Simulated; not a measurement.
# CaHI: one candidate structure, part 2 of 4

Aim: relax CaHI from this start, MnNbSi type (P-62m, No. 189), and see where it ends.

DFT PBE, scalar-relativistic, plane waves, PAW. The steps go on from the part before.

**3. Coarse relaxation**

Changes to input.yaml since step 2:

```diff
@@ -28 +28,6 @@
   eigenvalues: true
+relax:
+  adjacent_minimum: "off"
+  f_tol: 0.04
+  max_steps: 70
+  cell: { stress_tol: 0.4 }
```

Command:

```bash
$ dft run input.yaml --threads 1 --pin off --max-ram 2560MiB --backend cpu --events-out ev --progress --plain --runs-dir out
```

What it wrote:

```text
Warning: RAYON_NUM_THREADS=1 ignored (pool sized by the plan → 1); use --threads N
Engine: dft, x86_64-unknown-linux-gnu
Pseudopotentials: kind: paw
Pseudopotential: Ca, paw, valence charge 10, recommended cutoff 420 eV (normal), Ca.paw
Pseudopotential: H, paw, valence charge 1, recommended cutoff 420 eV (normal), H.paw
Pseudopotential: I, paw, valence charge 17, recommended cutoff 420 eV (normal), I.paw
Functional definition: PBE
  parameter kappa = 0.804
  parameter beta = 0.06672455060314922
  exchange = pbe_x(kappa = kappa, mu = beta*pi^2/3)
  correlation = pbe_c(beta = beta)
Crystal: 9 atoms, lattice volume = 222.550 Å³
Basis set: ecut = 420 eV, 4353 PW (Γ), exchange–correlation on 108×108×60 points (8 copies of the dense FFT grid, shifted against one another)
Bands: 51, of which v1, the nominal top of the filled ones, is band 42 counted from 1 (41 counted from 0)
Symmetry: 12 space group operations
Space group: P-62m (ITA 189), of the structure as read, at distance tolerance 6.1e-5 Å
k-points: 9 of 36 (time reversal used)
Non-local potential: Ca, projectors of the file, l = 0: 3, l = 1: 2, l = 2: 2
Non-local potential: H, projectors of the file, l = 0: 2, l = 1: 1
Non-local potential: I, projectors of the file, l = 0: 2, l = 1: 2, l = 2: 2, l = 3: 2
PAW form: soft (Blöchl's): semilocal exchange-correlation on the pseudo side does not see the compensation charge
PAW one-centre angular grid: Ca, 110 points (default); XC on 64 Gauss nodes
PAW one-centre angular grid: H, 110 points (default); XC on 64 Gauss nodes
PAW one-centre angular grid: I, 590 points (default); XC on 64 Gauss nodes
Initial density: superposition of atomic densities (neutral atoms: chi_scale 0, normalization atom), corrected by the library's trained network
Initial wavefunctions: pseudopotential atomic-orbital guess
Functional: x = pbe(κ = 0.804, μ = 0.2195149727645171), c = pbe(β = 0.06672455060314922)
SCF iter   1: F=—  HF=-28036.192958 eV  |F-HF|=—  |Δ(HF+E_count)|=         —  Δρ=5.13e-3  dr2=1.60e-1  ethr=1.77e-3  ⟨swp⟩=13.0  Hψ=2566  notcnv=0
preconditioner: auto → Resta (q_TF=auto, 2.319 Å⁻¹)  ε∞=5.0  [insulator: Δε(μ)=0.266 eV  Ē_g=6.565 eV  σ=0.100 eV  W_gap=0.93  n_scr=44 (ndim 8)  ℏωp=13.2 eV  f_vac=0.004  D(μ)=0.57/eV (n_scr^D=0)  ε∞_Penn≈5.0]
SCF iter   2: F=—  HF=-28036.183270 eV  |F-HF|=—  |Δ(HF+E_count)|=   9.69e-3  Δρ=2.48e-3  dr2=1.78e-2  ethr=1.90e-4  ⟨swp⟩=2.4  Hψ=700  notcnv=0  defer=22
SCF iter   3: F=—  HF=-28036.182115 eV  |F-HF|=—  |Δ(HF+E_count)|=   1.16e-3  Δρ=1.33e-3  dr2=4.93e-3  ethr=2.12e-5  ⟨swp⟩=2.0  Hψ=468  notcnv=0  defer=22
SCF iter   4: F=—  HF=-28036.182670 eV  |F-HF|=—  |Δ(HF+E_count)|=   5.55e-4  Δρ=3.75e-4  dr2=5.81e-4  ethr=5.87e-6  ⟨swp⟩=2.0  Hψ=572  notcnv=0  defer=22
SCF iter   5: F=—  HF=-28036.182779 eV  |F-HF|=—  |Δ(HF+E_count)|=   1.09e-4  Δρ=1.00e-4  dr2=5.72e-5  ethr=6.92e-7  ⟨swp⟩=2.0  Hψ=582  notcnv=0  defer=22
SCF iter   6: F=—  HF=-28036.182706 eV  |F-HF|=—  |Δ(HF+E_count)|=   7.31e-5  Δρ=1.87e-5  dr2=1.29e-6  ethr=6.81e-8  ⟨swp⟩=2.0  Hψ=668  notcnv=0  defer=22
SCF iter   7: F=-28036.182707 eV  HF=-28036.182707 eV  |F-HF|=6.29e-8  |Δ(HF+E_count)|=   9.03e-7  Δρ=5.09e-6  dr2=7.48e-8  ethr=1.19e-10  ⟨swp⟩=13.7  Hψ=2729  notcnv=0
SCF 1 converged in 7 iterations: F = -28036.182707 eV  dr2 = 7.48e-8
relax step   1: F+E_penalty+E_count = -28036.18270680 eV  Δ(F+E_penalty+E_count) = +0.000e0 eV  max|allowed force component| = 3.352e0 eV/Å  Δτ_max = 0.0000 Å  P = +5.871 GPa  Ω = 222.550 Å³  (7 SCF iters, dr2 threshold 1.00e-7 eV, accepted)
Crystal: 9 atoms, lattice volume = 231.642 Å³
Basis set: ecut = 420 eV, 4497 PW (Γ), exchange–correlation on 108×108×60 points (8 copies of the dense FFT grid, shifted against one another)
Initial density: handed on by an earlier stage of this run
Initial wavefunctions: those handed on with the density
SCF iter   1: F=—  HF=-28038.495165 eV  |F-HF|=—  |Δ(HF+E_count)|=         —  Δρ=1.81e-2  dr2=2.81e0  ethr=3.10e-3  ⟨swp⟩=12.4  Hψ=2204  notcnv=0
preconditioner: auto → Resta (q_TF=auto, 2.304 Å⁻¹)  ε∞=5.7  [insulator: Δε(μ)=0.214 eV  Ē_g=5.485 eV  σ=0.100 eV  W_gap=0.87  n_scr=44 (ndim 8)  ℏωp=12.0 eV  f_vac=0.006  D(μ)=0.20/eV (n_scr^D=0)  ε∞_Penn≈5.7]
SCF iter   2: F=—  HF=-28037.929913 eV  |F-HF|=—  |Δ(HF+E_count)|=   5.65e-1  Δρ=6.76e-3  dr2=2.92e-1  ethr=3.10e-3  ⟨swp⟩=3.1  Hψ=631  notcnv=0  defer=22
preconditioner: auto → Kerker (q_TF=auto, 2.304 Å⁻¹)  [metal: Δε(μ)=0.062 eV  Ē_g=5.243 eV  σ=0.100 eV  W_gap=0.34  n_scr=44 (ndim 8)  ℏωp=12.0 eV  f_vac=0.007  D(μ)=3.46/eV (n_scr^D=14)]
SCF iter   3: F=—  HF=-28037.877002 eV  |F-HF|=—  |Δ(HF+E_count)|=   5.29e-2  Δρ=3.09e-3  dr2=3.83e-2  ethr=3.47e-4  ⟨swp⟩=3.0  Hψ=745  notcnv=0  defer=19
SCF iter   4: F=—  HF=-28037.866758 eV  |F-HF|=—  |Δ(HF+E_count)|=   1.02e-2  Δρ=7.47e-4  dr2=5.33e-3  ethr=4.55e-5  ⟨swp⟩=2.2  Hψ=611  notcnv=0  defer=19
SCF iter   5: F=—  HF=-28037.865676 eV  |F-HF|=—  |Δ(HF+E_count)|=   1.08e-3  Δρ=2.68e-4  dr2=2.56e-4  ethr=6.35e-6  ⟨swp⟩=2.2  Hψ=673  notcnv=0  defer=19
SCF iter   6: F=—  HF=-28037.865623 eV  |F-HF|=—  |Δ(HF+E_count)|=   5.24e-5  Δρ=7.00e-5  dr2=2.98e-5  ethr=3.05e-7  ⟨swp⟩=2.1  Hψ=709  notcnv=0  defer=19
SCF iter   7: F=—  HF=-28037.865625 eV  |F-HF|=—  |Δ(HF+E_count)|=   2.31e-6  Δρ=2.59e-5  dr2=3.35e-6  ethr=3.55e-8  ⟨swp⟩=2.2  Hψ=650  notcnv=0  defer=19
SCF iter   8: F=-28037.865626 eV  HF=-28037.865626 eV  |F-HF|=1.69e-8  |Δ(HF+E_count)|=   6.71e-7  Δρ=9.46e-6  dr2=4.92e-7  ethr=1.07e-9  ⟨swp⟩=15.6  Hψ=2401  notcnv=0
SCF 2 converged in 8 iterations: F = -28037.865626 eV  dr2 = 4.92e-7
relax step   2: F+E_penalty+E_count = -28037.86562608 eV  Δ(F+E_penalty+E_count) = -1.683e0 eV  max|allowed force component| = 1.380e0 eV/Å  Δτ_max = 0.1992 Å  P = +3.814 GPa  Ω = 231.642 Å³  energy of the carried Pulay correction = -1.873e-3 eV  (8 SCF iters, dr2 threshold 9.00e-7 eV, accepted)
Crystal: 9 atoms, lattice volume = 242.891 Å³
Basis set: ecut = 420 eV, 4773 PW (Γ), exchange–correlation on 108×108×60 points (8 copies of the dense FFT grid, shifted against one another)
iter 1 solved again at ethr=1.94e-3 eV; its pass at ethr=3.10e-3 eV (dr2=1.63e0 eV) is discarded
SCF iter   1: F=—  HF=-28039.383073 eV  |F-HF|=—  |Δ(HF+E_count)|=         —  Δρ=1.47e-2  dr2=1.63e0  ethr=1.94e-3  ⟨swp⟩=1.0  Hψ=3354  notcnv=0
preconditioner: auto → Resta (q_TF=auto, 2.286 Å⁻¹)  ε∞=5.6  [insulator: Δε(μ)=0.677 eV  Ē_g=5.420 eV  σ=0.100 eV  W_gap=1.00  n_scr=44 (ndim 8)  ℏωp=11.7 eV  f_vac=0.015  D(μ)=0.00/eV (n_scr^D=0)  ε∞_Penn≈5.6]
SCF iter   2: F=—  HF=-28039.005270 eV  |F-HF|=—  |Δ(HF+E_count)|=   3.78e-1  Δρ=7.49e-3  dr2=5.55e-1  ethr=1.94e-3  ⟨swp⟩=3.4  Hψ=651  notcnv=0
SCF iter   3: F=—  HF=-28038.856350 eV  |F-HF|=—  |Δ(HF+E_count)|=   1.49e-1  Δρ=2.42e-3  dr2=2.03e-2  ethr=6.61e-4  ⟨swp⟩=4.1  Hψ=815  notcnv=0  defer=23
SCF iter   4: F=—  HF=-28038.856341 eV  |F-HF|=—  |Δ(HF+E_count)|=   9.19e-6  Δρ=1.31e-3  dr2=1.21e-2  ethr=2.42e-5  ⟨swp⟩=2.0  Hψ=642  notcnv=0  defer=23
SCF iter   5: F=—  HF=-28038.854335 eV  |F-HF|=—  |Δ(HF+E_count)|=   2.01e-3  Δρ=3.16e-4  dr2=4.19e-4  ethr=1.44e-5  ⟨swp⟩=2.0  Hψ=531  notcnv=0  defer=23
SCF iter   6: F=—  HF=-28038.854455 eV  |F-HF|=—  |Δ(HF+E_count)|=   1.20e-4  Δρ=9.06e-5  dr2=5.58e-5  ethr=4.99e-7  ⟨swp⟩=2.3  Hψ=673  notcnv=0  defer=23
SCF iter   7: F=—  HF=-28038.854466 eV  |F-HF|=—  |Δ(HF+E_count)|=   1.11e-5  Δρ=3.70e-5  dr2=1.10e-5  ethr=6.65e-8  ⟨swp⟩=2.1  Hψ=655  notcnv=0  defer=23
SCF iter   8: F=-28038.854466 eV  HF=-28038.854466 eV  |F-HF|=9.40e-8  |Δ(HF+E_count)|=   7.19e-8  Δρ=8.93e-6  dr2=4.70e-7  ethr=1.07e-9  ⟨swp⟩=14.6  Hψ=2891  notcnv=0
the search or the solves at the SCF's close seem to have found levels that the self-consistency loop had missed (the run counts 1). By its estimate they hold under 1e-12 electrons; where the run keeps them, the occupations were computed again with them
SCF 3 converged in 8 iterations: F = -28038.854466 eV  dr2 = 4.70e-7
relax step   3: F+E_penalty+E_count = -28038.85446623 eV  Δ(F+E_penalty+E_count) = -9.888e-1 eV  max|allowed force component| = 8.304e-1 eV/Å  Δτ_max = 0.1947 Å  P = +1.809 GPa  Ω = 242.891 Å³  energy of the carried Pulay correction = -4.090e-3 eV  (8 SCF iters, dr2 threshold 9.00e-7 eV, accepted)
[... from here on, the SCF cycles and remarks between the steps are left out ...]
relax step   4: F+E_penalty+E_count = -28039.43474870 eV  Δ(F+E_penalty+E_count) = -5.803e-1 eV  max|allowed force component| = 4.109e-1 eV/Å  Δτ_max = 0.1947 Å  P = +1.067 GPa  Ω = 251.023 Å³  energy of the carried Pulay correction = -5.627e-3 eV  (7 SCF iters, dr2 threshold 9.00e-7 eV, accepted)
relax step   5: F+E_penalty+E_count = -28040.15445995 eV  Δ(F+E_penalty+E_count) = -7.197e-1 eV  max|allowed force component| = 8.280e-1 eV/Å  Δτ_max = 0.1960 Å  P = +0.801 GPa  Ω = 260.940 Å³  energy of the carried Pulay correction = -7.433e-3 eV  (8 SCF iters, dr2 threshold 9.00e-7 eV, accepted)
relax step   6: F+E_penalty+E_count = -28041.00250313 eV  Δ(F+E_penalty+E_count) = -8.480e-1 eV  max|allowed force component| = 1.047e0 eV/Å  Δτ_max = 0.1951 Å  P = +1.137 GPa  Ω = 266.005 Å³  energy of the carried Pulay correction = -8.327e-3 eV  (7 SCF iters, dr2 threshold 9.00e-7 eV, accepted)
relax step   7: F+E_penalty+E_count = -28041.86755464 eV  Δ(F+E_penalty+E_count) = -8.651e-1 eV  max|allowed force component| = 9.846e-1 eV/Å  Δτ_max = 0.1950 Å  P = +1.621 GPa  Ω = 270.644 Å³  energy of the carried Pulay correction = -9.130e-3 eV  (7 SCF iters, dr2 threshold 9.00e-7 eV, accepted)
relax step   8: F+E_penalty+E_count = -28042.58648948 eV  Δ(F+E_penalty+E_count) = -7.189e-1 eV  max|allowed force component| = 7.644e-1 eV/Å  Δτ_max = 0.1950 Å  P = +1.592 GPa  Ω = 277.498 Å³  energy of the carried Pulay correction = -1.029e-2 eV  (7 SCF iters, dr2 threshold 9.00e-7 eV, accepted)
relax step   9: F+E_penalty+E_count = -28043.14524101 eV  Δ(F+E_penalty+E_count) = -5.588e-1 eV  max|allowed force component| = 5.531e-1 eV/Å  Δτ_max = 0.1954 Å  P = +0.990 GPa  Ω = 286.714 Å³  energy of the carried Pulay correction = -1.180e-2 eV  (7 SCF iters, dr2 threshold 9.00e-7 eV, accepted)
relax step  10: F+E_penalty+E_count = -28043.57474283 eV  Δ(F+E_penalty+E_count) = -4.295e-1 eV  max|allowed force component| = 4.178e-1 eV/Å  Δτ_max = 0.1998 Å  P = +0.188 GPa  Ω = 295.206 Å³  energy of the carried Pulay correction = -1.315e-2 eV  (7 SCF iters, dr2 threshold 9.00e-7 eV, accepted)
relax step  11: F+E_penalty+E_count = -28043.89690008 eV  Δ(F+E_penalty+E_count) = -3.222e-1 eV  max|allowed force component| = 3.153e-1 eV/Å  Δτ_max = 0.2000 Å  P = +0.428 GPa  Ω = 290.368 Å³  energy of the carried Pulay correction = -1.238e-2 eV  (7 SCF iters, dr2 threshold 9.00e-7 eV, accepted)
relax step  12: F+E_penalty+E_count = -28044.11008538 eV  Δ(F+E_penalty+E_count) = -2.132e-1 eV  max|allowed force component| = 1.965e-1 eV/Å  Δτ_max = 0.2000 Å  P = -0.340 GPa  Ω = 298.579 Å³  energy of the carried Pulay correction = -1.367e-2 eV  (7 SCF iters, dr2 threshold 9.00e-7 eV, accepted)
relax step  13: F+E_penalty+E_count = -28044.20207455 eV  Δ(F+E_penalty+E_count) = -9.199e-2 eV  max|allowed force component| = 6.190e-2 eV/Å  Δτ_max = 0.1948 Å  P = +0.094 GPa  Ω = 294.362 Å³  energy of the carried Pulay correction = -1.301e-2 eV  (7 SCF iters, dr2 threshold 9.00e-7 eV, accepted)
relax step  14: F+E_penalty+E_count = -28044.20338873 eV  Δ(F+E_penalty+E_count) = -1.314e-3 eV  max|allowed force component| = 6.128e-2 eV/Å  Δτ_max = 0.0339 Å  P = -0.014 GPa  Ω = 293.904 Å³  energy of the carried Pulay correction = -1.294e-2 eV  (6 SCF iters, dr2 threshold 2.40e-7 eV, accepted)
relax step  15: F+E_penalty+E_count = -28044.20480059 eV  Δ(F+E_penalty+E_count) = -1.412e-3 eV  max|allowed force component| = 2.134e-3 eV/Å  Δτ_max = 0.0133 Å  P = -0.005 GPa  Ω = 294.868 Å³  energy of the carried Pulay correction = -1.309e-2 eV  (6 SCF iters, dr2 threshold 2.35e-7 eV, accepted)
relax step  16: F+E_penalty+E_count = -28044.30478900 eV  Δ(F+E_penalty+E_count) = -9.999e-2 eV  max|allowed force component| = 1.066e-3 eV/Å  Δτ_max = 0.0000 Å  P = +0.517 GPa  Ω = 294.868 Å³  stress off target by 7.50e-1 GPa  SCF on the basis re-selected at this cell (its energy is not comparable with the rows above)  (7 SCF iters)
relax step  17: F+E_penalty+E_count = -28044.32628491 eV  Δ(F+E_penalty+E_count) = -2.150e-2 eV  max|allowed force component| = 4.781e-4 eV/Å  Δτ_max = 0.0182 Å  P = +0.200 GPa  Ω = 302.256 Å³  energy of the carried Pulay correction = -1.332e-3 eV  (6 SCF iters, dr2 threshold 9.00e-7 eV, accepted)
iter 1 solved again at ethr=4.34e-7 eV; its pass at ethr=3.10e-3 eV (dr2=3.65e-4 eV) is discarded
SCF iter   1: F=—  HF=-28044.306410 eV  |F-HF|=—  |Δ(HF+E_count)|=         —  Δρ=3.27e-4  dr2=1.36e-5  ethr=4.34e-7  ⟨swp⟩=5.0  Hψ=3989  notcnv=0
preconditioner: auto → Resta (q_TF=auto, 2.204 Å⁻¹)  ε∞=3.4  [insulator: Δε(μ)=2.301 eV  Ē_g=7.611 eV  σ=0.100 eV  W_gap=1.00  n_scr=68 (ndim 8)  ℏωp=11.7 eV  f_vac=0.210  D(μ)=0.00/eV (n_scr^D=0)  ε∞_Penn≈3.4]
SCF iter   2: F=—  HF=-28044.319778 eV  |F-HF|=—  |Δ(HF+E_count)|=   1.34e-2  Δρ=1.64e-4  dr2=2.03e-6  ethr=1.62e-8  ⟨swp⟩=3.0  Hψ=768  notcnv=0
SCF iter   3: F=—  HF=-28044.327091 eV  |F-HF|=—  |Δ(HF+E_count)|=   7.31e-3  Δρ=3.70e-5  dr2=2.73e-7  ethr=2.42e-9  ⟨swp⟩=3.0  Hψ=775  notcnv=0
SCF iter   4: F=—  HF=-28044.327543 eV  |F-HF|=—  |Δ(HF+E_count)|=   4.52e-4  Δρ=7.05e-6  dr2=5.84e-8  ethr=3.25e-10  ⟨swp⟩=2.0  Hψ=604  notcnv=0
SCF iter   5: F=—  HF=-28044.327558 eV  |F-HF|=—  |Δ(HF+E_count)|=   1.43e-5  Δρ=1.09e-6  dr2=9.42e-9  ethr=6.95e-11  ⟨swp⟩=2.0  Hψ=604  notcnv=0
SCF iter   6: F=-28044.327558 eV  HF=-28044.327558 eV  |F-HF|=8.12e-9  |Δ(HF+E_count)|=   2.52e-8  Δρ=3.64e-7  dr2=1.09e-9  ethr=6.86e-12  ⟨swp⟩=10.0  Hψ=2186  notcnv=0
SCF 18 converged in 6 iterations: F = -28044.327558 eV  dr2 = 1.09e-9
relax step  18: F+E_penalty+E_count = -28044.32755757 eV  Δ(F+E_penalty+E_count) = -1.273e-3 eV  max|allowed force component| = 3.316e-4 eV/Å  Δτ_max = 0.0000 Å  P = +0.200 GPa  Ω = 302.256 Å³  stress off target by 2.55e-1 GPa  SCF on the basis re-selected at this cell (its energy is not comparable with the rows above)  (6 SCF iters)
basis re-selected at this cell: Δ(F+E_penalty+E_count) = -1.273e-3 eV, ΔP = -0.001 GPa vs the last step (what re-selecting the basis moved, of the pressure what is left beyond the Pulay correction that the steps carried, after the strain that the cell walked since its last selection, with what the two solves' SCF thresholds leave and, on support functions, any second-order correction that the steps lacked; it is no measure of the basis error at this ecutwfc). This SCF's stress stands 2.55e-1 GPa from its target on what of the cell is left free (relax.cell.stress_tol is 4.00e-1 GPa) and its largest allowed force component is 3.32e-4 eV/Å (relax.f_tol is 4.00e-2 eV/Å): within both
SCF converged after 6 iterations
Free energy (F): -28044.327558 eV
Harris-Foulkes:  -28044.327558 eV  (|F-HF|=8.12e-9)
Internal energy: -28044.327558 eV  (E = F + TS)
E sigma→0 (E₀):  -28044.327558 eV
Fermi energy:    4.268527 eV
--- Per-component energies (eV) ---
  E_band       = -1819.874511
  E_kinetic    = 1439.130459
  E_local      = -9988.430814  (includes V_loc(G=0)·N_el)
  E_nonlocal   = -75.724741
  E_hartree    = 4594.028191
  E_xc         = -822.649389
  E_vxc        = -933.654997  (∫ρ·V_xc dr)
  E_paw        = -17027.576210  (= ΣΔE_a)
  E_vpaw       = -1449.248280  (= ΣTr[D̂ρ^β])
  E_aug_tail   = -0.003462  (compensation charges beyond the density's cutoff)
  E_ewald      = -6163.101591
  E_smearing   = -0.000000  (= −TS)
  E_closure    = -0.000000  (closes the sum)
  Σ components = -28044.327558   (vs F -28044.327558, Δ=0.00e0)
--- Forces (eV/Å), atoms counted from 1 ---
  atom   1  Ca    -0.00033155     0.00000000     0.00000000
  atom   2  Ca     0.00016578     0.00028713     0.00000000
  atom   3  Ca     0.00016578    -0.00028713    -0.00000000
  atom   4  H     -0.00012176     0.00000000     0.00000000
  atom   5  H      0.00006088     0.00010544     0.00000000
  atom   6  H      0.00006088    -0.00010544    -0.00000000
  atom   7  I     -0.00000000    -0.00000000    -0.00000000
  atom   8  I      0.00000000     0.00000000     0.00000000
  atom   9  I      0.00000000    -0.00000000    -0.00000000
  max |Σ_I F_I| component: 2.22e-18 eV/Å
--- Stress (GPa, compression-positive) ---
        0.255335       0.000000       0.000000
        0.000000       0.255335       0.000000
        0.000000       0.000000       0.088297
  P = ⅓ Tr σ = 0.1997 GPa (1.997 kbar)
--- Band table (eV; the first three rows and the last of 9) ---
  k-point 0: bands = ["-41.7523", "-41.7515", "-41.7515", "-41.7434", "-41.7434", "-41.0434", "-41.0434", "-41.0433", "-41.0433", "-40.9610", "-40.9610", "-40.9610", "-40.9610", "-40.9389", "-40.9389", "-37.4182", "-37.4180", "-37.4180", "-18.5357", "-18.5300", "-18.5300", "-18.5192", "-18.5124", "-18.5124", "-18.1994", "-18.1989", "-18.1989", "-9.4804", "-8.7874", "-8.7253", "-0.3019", "-0.3019", "0.4535", "0.4535", "0.7797", "0.7797", "1.1075", "1.4506", "2.0820", "2.0820", "2.6217", "2.6276", "5.4234", "5.9718", "5.9718", "7.0713", "7.3206", "7.3206", "7.5164", "7.5437", "7.5437"]
  k-point 1: bands = ["-41.7518", "-41.7516", "-41.7516", "-41.7434", "-41.7434", "-41.0434", "-41.0434", "-41.0433", "-41.0433", "-40.9611", "-40.9611", "-40.9611", "-40.9611", "-40.9385", "-40.9385", "-37.4167", "-37.4165", "-37.4165", "-18.5325", "-18.5274", "-18.5274", "-18.5171", "-18.5104", "-18.5104", "-18.2352", "-18.2343", "-18.2343", "-9.3591", "-8.6893", "-8.6300", "0.0780", "0.0780", "0.2066", "0.6361", "0.6361", "0.9027", "0.9027", "1.0026", "1.6289", "2.3018", "2.3018", "2.4647", "6.0681", "6.0681", "6.1425", "6.7756", "6.7756", "6.8979", "6.8979", "7.3652", "7.4768"]
  k-point 2: bands = ["-41.7517", "-41.7517", "-41.7513", "-41.7434", "-41.7434", "-41.0433", "-41.0433", "-41.0433", "-41.0433", "-40.9612", "-40.9612", "-40.9612", "-40.9612", "-40.9381", "-40.9381", "-37.4151", "-37.4149", "-37.4149", "-18.5293", "-18.5248", "-18.5248", "-18.5151", "-18.5085", "-18.5085", "-18.2706", "-18.2694", "-18.2694", "-9.2288", "-8.5856", "-8.5292", "-0.6607", "0.4749", "0.5073", "0.5073", "0.8540", "0.8540", "0.8697", "1.0337", "1.0337", "2.5209", "2.5209", "3.1137", "5.9316", "5.9316", "6.2625", "6.2625", "6.6999", "6.7779", "6.7779", "6.9163", "7.3187"]
  k-point 8: bands = ["-41.7517", "-41.7517", "-41.7513", "-41.7434", "-41.7434", "-41.0434", "-41.0433", "-41.0433", "-41.0433", "-40.9612", "-40.9612", "-40.9612", "-40.9612", "-40.9381", "-40.9381", "-37.4150", "-37.4150", "-37.4150", "-18.5270", "-18.5262", "-18.5262", "-18.5118", "-18.5118", "-18.5080", "-18.2703", "-18.2695", "-18.2695", "-9.2288", "-8.5572", "-8.5572", "-0.6744", "0.4009", "0.4009", "0.7616", "0.7821", "0.7821", "0.9283", "0.9283", "1.1515", "2.3600", "2.9070", "2.9070", "5.9887", "5.9887", "6.4784", "6.5416", "6.5416", "6.5605", "6.9539", "7.2669", "7.2669"]
--- Relaxed structure (16 steps of the walk, 16 accepted, 2 SCFs on fresh bases) ---
  F+E_penalty+E_count = -28044.32755757 eV   max|allowed force component| = 3.316e-4 eV/Å   (the final SCF, on the basis selected at the relaxed cell)
  cell:  # Å, volume = 302.2560 Å³
    - [9.203684490163731, -5.409193652721854e-17, 6.023052241628033e-34]
    - [-4.6018422450818655, 7.970624576898621, 1.7287582474793424e-34]
    - [3.3353963773402663e-34, 3.0311301652584277e-34, 4.120224307064869]
  atoms:
    - { symbol: Ca, position: [0.32140779704078143, 1.288274856447785e-19, -5.345529420184391e-51] }
    - { symbol: Ca, position: [0.6785922029592187, 0.6785922029592187, -2.1382117680737565e-50] }
    - { symbol: Ca, position: [5.551115123125783e-17, 0.32140779704078154, 8.018294130276587e-51] }
    - { symbol: H, position: [0.36622382073656246, 6.585366495156202e-18, 0.5] }
    - { symbol: H, position: [0.6337761792634378, 0.6337761792634378, 0.5] }
    - { symbol: H, position: [-2.762708891007707e-35, 0.36622382073656246, 0.5] }
    - { symbol: I, position: [0.3333333333333335, 0.6666666666666671, -1.0691058840368783e-50] }
    - { symbol: I, position: [0.6666666666666669, 0.3333333333333334, -2.1382117680737565e-50] }
    - { symbol: I, position: [8.182731529154595e-20, 1.8254744936152443e-18, 0.5] }
```

Run time: 2.4 min. Hardware: 1 thread of Intel Xeon 6975P-C (Granite Rapids), shared host; peak memory 0.56 GiB.

Relaxation path:

| step | E - E(step 1) (eV/cell) | largest force component (eV/Å) | pressure (GPa) | volume (Å³) |
| --- | --- | --- | --- | --- |
| 1 | 0.0000 | 3.3520 | 5.87 | 222.55 |
| 2 | -1.6829 | 1.3796 | 3.81 | 231.64 |
| 3 | -2.6718 | 0.8304 | 1.81 | 242.89 |
| 4 | -3.2520 | 0.4109 | 1.07 | 251.02 |
| 5 | -3.9718 | 0.8280 | 0.80 | 260.94 |
| 6 | -4.8198 | 1.0473 | 1.14 | 266.01 |
| 7 | -5.6848 | 0.9846 | 1.62 | 270.64 |
| 8 | -6.4038 | 0.7644 | 1.59 | 277.50 |
| 9 | -6.9625 | 0.5531 | 0.99 | 286.71 |
| 10 | -7.3920 | 0.4178 | 0.19 | 295.21 |
| 11 | -7.7142 | 0.3153 | 0.43 | 290.37 |
| 12 | -7.9274 | 0.1965 | -0.34 | 298.58 |
| 13 | -8.0194 | 0.0619 | 0.09 | 294.36 |
| 14 | -8.0207 | 0.0613 | -0.01 | 293.90 |
| 15 | -8.0221 | 0.0021 | 0.00 | 294.87 |
| 16 | -8.1221 | 0.0011 | 0.52 | 294.87 |
| 17 | -8.1436 | 0.0005 | 0.20 | 302.26 |
| 18 | -8.1449 | 0.0003 | 0.20 | 302.26 |

Step 1 is the start. Steps 16, 18 each repeat the geometry before them on a plane-wave basis chosen anew, so the energy can jump there without any move.

|  | before | after | change |
| --- | --- | --- | --- |
| a (Å) | 7.742 | 9.204 | +18.9 % |
| b (Å) | 7.742 | 9.204 | +18.9 % |
| c (Å) | 4.287 | 4.120 | -3.9 % |
| volume (Å³/atom) | 24.73 | 33.58 | +35.8 % |
| shortest distance (Å) | 2.847 | 2.101 | -26.2 % |
| space group (0.01 Å) | P-62m | P-62m | same |

Forces and stress were held to the start's 12 operations: a distortion of lower symmetry was not tested.

(Continued in part 3 of 4.)
